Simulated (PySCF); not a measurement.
# From one method to the next for NaBi (triplet), part 2 of 2

PySCF 2.14.0; each run moves one setting of the base script, with the edits that it forces. Earlier steps stand in the parts before.

### 6 Geometry optimisation

Edit 4 changes step after the SCF: stability → optimize.

input.py

```python
from pyscf import gto, scf
from pyscf.geomopt.geometric_solver import optimize

mol = gto.M(
    atom='Na 0 0 0; Bi 0 0 2.883',
    basis='crenbl',
    ecp={'Na': 'crenbl', 'Bi': 'crenbl'},
    charge=0,
    spin=2,
    verbose=4,
)
mf = scf.UHF(mol)
mf.kernel()
mol_eq = optimize(mf, maxsteps=30)
print('optimised geometry (angstrom)')
print(mol_eq.tostring('raw'))
print('orbital energies (hartree):', [e[max(0, n-3):n+3].round(4) for e, n in zip(mf.mo_energy, mol.nelec)])
```

Command:

```
python input.py
```

Output:

```text
[... 36 set-up lines left out, the same as in an earlier log ...]
init E= -110.081259834446
[... the frontier-level lines of each cycle are left out ...]

cycle= 1 E= -117.52676592617  delta_E= -7.45  |g|= 0.957  |ddm|= 2.02
cycle= 2 E= -117.860220423674  delta_E= -0.333  |g|= 0.433  |ddm|= 2.33
cycle= 3 E= -117.924625093159  delta_E= -0.0644  |g|= 0.0204  |ddm|= 0.585
cycle= 4 E= -117.92530507585  delta_E= -0.00068  |g|= 0.00772  |ddm|= 0.0772
cycle= 5 E= -117.925538962705  delta_E= -0.000234  |g|= 0.00546  |ddm|= 0.0329
cycle= 6 E= -117.925736182426  delta_E= -0.000197  |g|= 0.00477  |ddm|= 0.0269
cycle= 7 E= -117.926225353973  delta_E= -0.000489  |g|= 0.00338  |ddm|= 0.0841
cycle= 8 E= -117.926437495659  delta_E= -0.000212  |g|= 0.00213  |ddm|= 0.0622
cycle= 9 E= -117.926510008626  delta_E= -7.25e-05  |g|= 0.000748  |ddm|= 0.0446
cycle= 10 E= -117.926520924592  delta_E= -1.09e-05  |g|= 0.000249  |ddm|= 0.0211
cycle= 11 E= -117.926521192976  delta_E= -2.68e-07  |g|= 8.37e-05  |ddm|= 0.00233
cycle= 12 E= -117.926521270997  delta_E= -7.8e-08  |g|= 3.85e-05  |ddm|= 0.00242
cycle= 13 E= -117.926521276002  delta_E= -5.01e-09  |g|= 1.49e-05  |ddm|= 0.00065
cycle= 14 E= -117.926521277572  delta_E= -1.57e-09  |g|= 2.97e-06  |ddm|= 0.000277
cycle= 15 E= -117.926521277614  delta_E= -4.24e-11  |g|= 5.32e-07  |ddm|= 3.08e-05
Extra cycle  E= -117.926521277615  delta_E= -4.83e-13  |g|= 2.3e-07  |ddm|= 1.91e-06
converged SCF energy = -117.926521277615  <S^2> = 2.2081543  2S+1 = 3.1357004
Create scanner for <class 'pyscf.grad.uhf.Gradients'>
Create scanner for <class 'pyscf.scf.uhf.UHF'>
input.py

Current date and time:

#|     Arguments passed to driver run_optimizer():      |#
logIni                    <dir>
maxiter                   30
----------------------------------------------------------
Custom engine selected.
Bonds will be generated from interatomic distances less than 1.20 times sum of covalent radii
Creating artificial bond to isolated atom: 1-2
Creating artificial bond to isolated atom: 2-1
6 internal coordinates being used (instead of 6 Cartesians)
Internal coordinate system (atoms numbered from 1):
Distance 1-2
Translation-X 1-2
Translation-Y 1-2
Translation-Z 1-2
Rotation-A 1-2
Rotation-B 1-2
Rotation-C 1-2
> ===== Optimization Info: ====
> Job type: Energy minimization
> Maximum number of optimization cycles: 30
> Initial / maximum trust radius (Angstrom): 0.100 / 0.300
> Convergence Criteria:
> Will converge when all 5 criteria are reached:
>  |Delta-E| < 1.00e-06
>  RMS-Grad  < 3.00e-04
>  Max-Grad  < 4.50e-04
>  RMS-Disp  < 1.20e-03
>  Max-Disp  < 1.80e-03
> === End Optimization Info ===

Geometry optimization cycle 1
Cartesian coordinates (Angstrom)
 Atom        New coordinates             dX        dY        dZ
  Na   0.000000   0.000000   0.000000    0.000000  0.000000  0.000000
  Bi   0.000000   0.000000   2.883000    0.000000  0.000000  0.000000

WARN: Mole.unit (angstrom) is changed to Bohr

New geometry
   1 Na     0.000000000000   0.000000000000   0.000000000000 AA    0.000000000000   0.000000000000   0.000000000000 Bohr
   2 Bi     0.000000000000   0.000000000000   2.883000000000 AA    0.000000000000   0.000000000000   5.448080417121 Bohr

******** <class 'pyscf.scf.hf.UHF_Scanner'> ********
method = UHF_Scanner
initial guess = minao
damping factor = 0
level_shift factor = 0
DIIS = <class 'pyscf.scf.diis.CDIIS'>
diis_start_cycle = 1
diis_space = 8
diis_damp = 0
SCF conv_tol = 1e-09
SCF conv_tol_grad = None
SCF max_cycles = 50
direct_scf = True
direct_scf_tol = 1e-13
number electrons alpha = 13  beta = 11
Set gradient conv threshold to 3.16228e-05
init E= -117.926521277615
cycle= 1 E= -117.926521277615  delta_E= -1.14e-13  |g|= 1.29e-07  |ddm|= 8.64e-07
Extra cycle  E= -117.926521277615  delta_E= 2.84e-14  |g|= 7.9e-08  |ddm|= 4.51e-07
converged SCF energy = -117.926521277615  <S^2> = 2.2081538  2S+1 = 3.1357001

******** <class 'pyscf.grad.rhf.Gradients_Scanner'> for <class 'pyscf.scf.hf.UHF_Scanner'> ********
unit = Eh/Bohr
--------------- UHF_Scanner gradients ---------------
         x                y                z
0 Na    -0.0000000000     0.0000000000     0.0127889569
1 Bi     0.0000000000    -0.0000000000    -0.0127889569
----------------------------------------------
cycle 1: E = -117.926521278  dE = -117.927  norm(grad) = 0.0180863
Step    0 : Gradient = 1.279e-02/1.279e-02 (rms/max) Energy = -117.9265212776
Hessian Eigenvalues: 5.00000e-02 5.00000e-02 5.00000e-02 ... 5.00000e-02 5.00000e-02 1.00000e-01

Geometry optimization cycle 2
Cartesian coordinates (Angstrom)
 Atom        New coordinates             dX        dY        dZ
  Na   0.000000  -0.000000  -0.033838    0.000000 -0.000000 -0.033838
  Bi  -0.000000   0.000000   2.916838   -0.000000  0.000000  0.033838
New geometry
   1 Na     0.000000000000  -0.000000000000  -0.033838122789 AA    0.000000000000  -0.000000000000  -0.063944784640 Bohr
   2 Bi    -0.000000000000   0.000000000000   2.916838122788 AA   -0.000000000000   0.000000000000   5.512025201760 Bohr

******** <class 'pyscf.scf.hf.UHF_Scanner'> ********
method = UHF_Scanner
initial guess = minao
damping factor = 0
level_shift factor = 0
DIIS = <class 'pyscf.scf.diis.CDIIS'>
diis_start_cycle = 1
diis_space = 8
diis_damp = 0
SCF conv_tol = 1e-09
SCF conv_tol_grad = None
SCF max_cycles = 50
direct_scf = True
direct_scf_tol = 1e-13
number electrons alpha = 13  beta = 11
Set gradient conv threshold to 3.16228e-05
init E= -117.927049911826
cycle= 1 E= -117.927835440629  delta_E= -0.000786  |g|= 0.0028  |ddm|= 0.0172
cycle= 2 E= -117.927849192974  delta_E= -1.38e-05  |g|= 0.00143  |ddm|= 0.00772
cycle= 3 E= -117.927856437942  delta_E= -7.24e-06  |g|= 0.00109  |ddm|= 0.00452
cycle= 4 E= -117.927866666691  delta_E= -1.02e-05  |g|= 0.000852  |ddm|= 0.0079
cycle= 5 E= -117.9278809999  delta_E= -1.43e-05  |g|= 0.000449  |ddm|= 0.0167
cycle= 6 E= -117.927884979166  delta_E= -3.98e-06  |g|= 0.000162  |ddm|= 0.0108
cycle= 7 E= -117.927885325843  delta_E= -3.47e-07  |g|= 2.93e-05  |ddm|= 0.00366
cycle= 8 E= -117.927885329522  delta_E= -3.68e-09  |g|= 6.15e-06  |ddm|= 0.000317
cycle= 9 E= -117.927885329603  delta_E= -8.18e-11  |g|= 1.85e-06  |ddm|= 2.27e-05
Extra cycle  E= -117.927885329608  delta_E= -5e-12  |g|= 8.5e-07  |ddm|= 4.56e-06
converged SCF energy = -117.927885329608  <S^2> = 2.2570647  2S+1 = 3.1667426

******** <class 'pyscf.grad.rhf.Gradients_Scanner'> for <class 'pyscf.scf.hf.UHF_Scanner'> ********
unit = Eh/Bohr
--------------- UHF_Scanner gradients ---------------
         x                y                z
0 Na     0.0000000000     0.0000000000     0.0087263042
1 Bi    -0.0000000000    -0.0000000000    -0.0087263042
----------------------------------------------
[... 137 lines left out ...]
converged SCF energy = -117.929805283881  <S^2> = 2.4735089  2S+1 = 3.3006114

******** <class 'pyscf.grad.rhf.Gradients_Scanner'> for <class 'pyscf.scf.hf.UHF_Scanner'> ********
unit = Eh/Bohr
--------------- UHF_Scanner gradients ---------------
         x                y                z
0 Na     0.0000000000     0.0000000000     0.0003180437
1 Bi    -0.0000000000    -0.0000000000    -0.0003180437
----------------------------------------------
cycle 5: E = -117.929805284  dE = -7.2719e-05  norm(grad) = 0.000449782
Step    4 : Displace = 2.575e-02/2.575e-02 (rms/max) Trust = 2.828e-01 (+) Grad = 3.180e-04/3.180e-04 (rms/max) E (change) = -117.9298052839 (-7.272e-05) Quality = 1.232
Hessian Eigenvalues: 9.18743e-03 5.00000e-02 5.00000e-02 ... 5.00000e-02 5.00000e-02 5.00000e-02

Geometry optimization cycle 6
Cartesian coordinates (Angstrom)
 Atom        New coordinates             dX        dY        dZ
  Na  -0.000000  -0.000000  -0.180672   -0.000000 -0.000000 -0.009159
  Bi   0.000000   0.000000   3.063672    0.000000  0.000000  0.009159
New geometry
   1 Na    -0.000000000000  -0.000000000000  -0.180672357926 AA   -0.000000000000  -0.000000000000  -0.341421274760 Bohr
   2 Bi     0.000000000000   0.000000000000   3.063672357918 AA    0.000000000000   0.000000000000   5.789501691865 Bohr

******** <class 'pyscf.scf.hf.UHF_Scanner'> ********
method = UHF_Scanner
initial guess = minao
damping factor = 0
level_shift factor = 0
DIIS = <class 'pyscf.scf.diis.CDIIS'>
diis_start_cycle = 1
diis_space = 8
diis_damp = 0
SCF conv_tol = 1e-09
SCF conv_tol_grad = None
SCF max_cycles = 50
direct_scf = True
direct_scf_tol = 1e-13
number electrons alpha = 13  beta = 11
Set gradient conv threshold to 3.16228e-05
init E= -117.929516628386
cycle= 1 E= -117.929808512463  delta_E= -0.000292  |g|= 0.00061  |ddm|= 0.0042
cycle= 2 E= -117.929809585178  delta_E= -1.07e-06  |g|= 0.00037  |ddm|= 0.0021
cycle= 3 E= -117.929810212117  delta_E= -6.27e-07  |g|= 0.000294  |ddm|= 0.00147
cycle= 4 E= -117.929811168557  delta_E= -9.56e-07  |g|= 0.000161  |ddm|= 0.00328
cycle= 5 E= -117.92981156084  delta_E= -3.92e-07  |g|= 3.96e-05  |ddm|= 0.00326
cycle= 6 E= -117.929811572618  delta_E= -1.18e-08  |g|= 1.43e-05  |ddm|= 0.000472
cycle= 7 E= -117.929811573629  delta_E= -1.01e-09  |g|= 4.3e-06  |ddm|= 0.000126
cycle= 8 E= -117.929811573694  delta_E= -6.42e-11  |g|= 8.97e-07  |ddm|= 3.06e-05
Extra cycle  E= -117.929811573695  delta_E= -1.14e-12  |g|= 4.02e-07  |ddm|= 2.34e-06
converged SCF energy = -117.929811573695  <S^2> = 2.4869348  2S+1 = 3.3087368

******** <class 'pyscf.grad.rhf.Gradients_Scanner'> for <class 'pyscf.scf.hf.UHF_Scanner'> ********
unit = Eh/Bohr
--------------- UHF_Scanner gradients ---------------
         x                y                z
0 Na     0.0000000000     0.0000000000     0.0000493988
1 Bi    -0.0000000000    -0.0000000000    -0.0000493988
----------------------------------------------
cycle 6: E = -117.929811574  dE = -6.28981e-06  norm(grad) = 6.98605e-05
Step    5 : Displace = 9.159e-03/9.159e-03 (rms/max) Trust = 3.000e-01 (+) Grad = 4.940e-05/4.940e-05 (rms/max) E (change) = -117.9298115737 (-6.290e-06) Quality = 1.143
Hessian Eigenvalues: 7.76043e-03 5.00000e-02 5.00000e-02 ... 5.00000e-02 5.00000e-02 5.00000e-02

Geometry optimization cycle 7
Cartesian coordinates (Angstrom)
 Atom        New coordinates             dX        dY        dZ
  Na  -0.000000  -0.000000  -0.182357   -0.000000 -0.000000 -0.001684
  Bi   0.000000   0.000000   3.065357    0.000000  0.000000  0.001684
New geometry
   1 Na    -0.000000000000  -0.000000000000  -0.182356590648 AA   -0.000000000000  -0.000000000000  -0.344604013334 Bohr
   2 Bi     0.000000000000   0.000000000000   3.065356590639 AA    0.000000000000   0.000000000000   5.792684430437 Bohr

******** <class 'pyscf.scf.hf.UHF_Scanner'> ********
method = UHF_Scanner
initial guess = minao
damping factor = 0
level_shift factor = 0
DIIS = <class 'pyscf.scf.diis.CDIIS'>
diis_start_cycle = 1
diis_space = 8
diis_damp = 0
SCF conv_tol = 1e-09
SCF conv_tol_grad = None
SCF max_cycles = 50
direct_scf = True
direct_scf_tol = 1e-13
number electrons alpha = 13  beta = 11
Set gradient conv threshold to 3.16228e-05
init E= -117.929757168362
cycle= 1 E= -117.92981163765  delta_E= -5.45e-05  |g|= 0.000111  |ddm|= 0.000772
cycle= 2 E= -117.929811673428  delta_E= -3.58e-08  |g|= 6.73e-05  |ddm|= 0.000384
cycle= 3 E= -117.929811694338  delta_E= -2.09e-08  |g|= 5.33e-05  |ddm|= 0.000269
cycle= 4 E= -117.929811725935  delta_E= -3.16e-08  |g|= 2.88e-05  |ddm|= 0.000601
cycle= 5 E= -117.92981173835  delta_E= -1.24e-08  |g|= 7.06e-06  |ddm|= 0.000581
cycle= 6 E= -117.929811738718  delta_E= -3.68e-10  |g|= 2.55e-06  |ddm|= 8.31e-05
Extra cycle  E= -117.929811738735  delta_E= -1.71e-11  |g|= 1.49e-06  |ddm|= 7.21e-06
converged SCF energy = -117.929811738735  <S^2> = 2.4893577  2S+1 = 3.3102011

******** <class 'pyscf.grad.rhf.Gradients_Scanner'> for <class 'pyscf.scf.hf.UHF_Scanner'> ********
unit = Eh/Bohr
--------------- UHF_Scanner gradients ---------------
         x                y                z
0 Na    -0.0000000000     0.0000000000     0.0000022266
1 Bi     0.0000000000    -0.0000000000    -0.0000022266
----------------------------------------------
cycle 7: E = -117.929811739  dE = -1.6504e-07  norm(grad) = 3.14893e-06
Step    6 : Displace = 1.684e-03/1.684e-03 (rms/max) Trust = 3.000e-01 (=) Grad = 2.227e-06/2.227e-06 (rms/max) E (change) = -117.9298117387 (-1.650e-07) Quality = 1.050
Hessian Eigenvalues: 7.41063e-03 5.00000e-02 5.00000e-02 ... 5.00000e-02 5.00000e-02 5.00000e-02

Geometry optimization cycle 8
Cartesian coordinates (Angstrom)
 Atom        New coordinates             dX        dY        dZ
  Na  -0.000000  -0.000000  -0.182436    0.000000 -0.000000 -0.000079
  Bi   0.000000   0.000000   3.065436   -0.000000  0.000000  0.000079
New geometry
   1 Na    -0.000000000000  -0.000000000000  -0.182436090223 AA   -0.000000000000  -0.000000000000  -0.344754245759 Bohr
   2 Bi     0.000000000000   0.000000000000   3.065436090214 AA    0.000000000000   0.000000000000   5.792834662863 Bohr

******** <class 'pyscf.scf.hf.UHF_Scanner'> ********
method = UHF_Scanner
initial guess = minao
damping factor = 0
level_shift factor = 0
DIIS = <class 'pyscf.scf.diis.CDIIS'>
diis_start_cycle = 1
diis_space = 8
diis_damp = 0
SCF conv_tol = 1e-09
SCF conv_tol_grad = None
SCF max_cycles = 50
direct_scf = True
direct_scf_tol = 1e-13
number electrons alpha = 13  beta = 11
Set gradient conv threshold to 3.16228e-05
init E= -117.929809159565
cycle= 1 E= -117.929811738886  delta_E= -2.58e-06  |g|= 5.62e-06  |ddm|= 3.79e-05
cycle= 2 E= -117.929811738993  delta_E= -1.07e-10  |g|= 3.66e-06  |ddm|= 2.06e-05
Extra cycle  E= -117.92981173906  delta_E= -6.76e-11  |g|= 2.95e-06  |ddm|= 1.55e-05
converged SCF energy = -117.92981173906  <S^2> = 2.4894277  2S+1 = 3.3102433

******** <class 'pyscf.grad.rhf.Gradients_Scanner'> for <class 'pyscf.scf.hf.UHF_Scanner'> ********
unit = Eh/Bohr
--------------- UHF_Scanner gradients ---------------
         x                y                z
0 Na     0.0000000000    -0.0000000000    -0.0000010008
1 Bi    -0.0000000000     0.0000000000     0.0000010008
----------------------------------------------
cycle 8: E = -117.929811739  dE = -3.25201e-10  norm(grad) = 1.41528e-06
Step    7 : Displace = 7.950e-05/7.950e-05 (rms/max) Trust = 3.000e-01 (=) Grad = 1.001e-06/1.001e-06 (rms/max) E (change) = -117.9298117391 (-3.252e-10) Quality = 0.972
Hessian Eigenvalues: 7.41063e-03 5.00000e-02 5.00000e-02 ... 5.00000e-02 5.00000e-02 5.00000e-02
Converged! =D

    #| If this code has benefited your research, please support us by citing: |#
    #| Wang, L.-P.; Song, C.C. (2016) "Geometry optimization made simple with |#
    #| translation and rotation coordinates", J. Chem, Phys. 144, 214108.     |#
    #|                                     |#
optimised geometry (angstrom)
Na         -0.00000000       -0.00000000       -0.18243609
Bi          0.00000000        0.00000000        3.06543609
orbital energies (hartree): [array([-0.2797, -0.2797, -0.2703,  0.0168,  0.156 ,  0.1715]), array([-1.245 , -0.5608, -0.1939,  0.0182,  0.062 ,  0.062 ])]
```

Wall time 8.8 s (1 thread, shared host).

This run: at the starting geometry E(SCF) = -117.926521 Eh (no change), 15 cycles, ⟨S²⟩ = 2.208, optimised bond 3.248 Å in 8 steps; the optimisation lowers the energy by 0.090 eV.

Step by step:

| step | energy from step 1 (hartree) |
| --- | --- |
| 1 | 0.000000 |
| 2 | -0.001364 |
| 3 | -0.002903 |
| 4 | -0.003211 |
| 5 | -0.003284 |
| 6 | -0.003290 |
| 7 | -0.003290 |
| 8 | -0.003290 |

The bond:

| bond | before (Å) | after (Å) | change (Å) |
| --- | --- | --- | --- |
| Na1–Bi2 | 2.883 | 3.248 | +0.365 |

### 7 All runs together

The summary covers parts 1 to 2.

| run | E(SCF) (hartree) | from base (eV) | cycles | gap, α spin (eV) | SCF dipole (D) | after the SCF |
| --- | --- | --- | --- | --- | --- | --- |
| base | -117.926521 | 0 | 15 | 7.81 | 5.46 | stable |
| MP2 | -117.926521 | 0.0000 | 15 | 7.81 | 5.46 | MP2 correlation -8.428 eV |
| SCF alone | -117.926521 | 0.0000 | 15 | 7.81 | 5.46 | n/a |
| population analysis | -117.926521 | 0.0000 | 15 | 7.81 | 5.46 | n/a |
| geometry optimisation | -117.926521 | 0.0000 | 15 | 7.81 | n/a | bond 3.248 Å, -0.090 eV |

SCF columns refer to the geometry typed in the script.

Wall time on 1 thread, shared host, start-up included: base 2.5 s; MP2 1.6 s; SCF alone 1.3 s; population analysis 1.3 s; geometry optimisation 8.8 s.

**Reading.** The dearest run is “geometry optimisation”, at 8.8 s against 2.5 s.
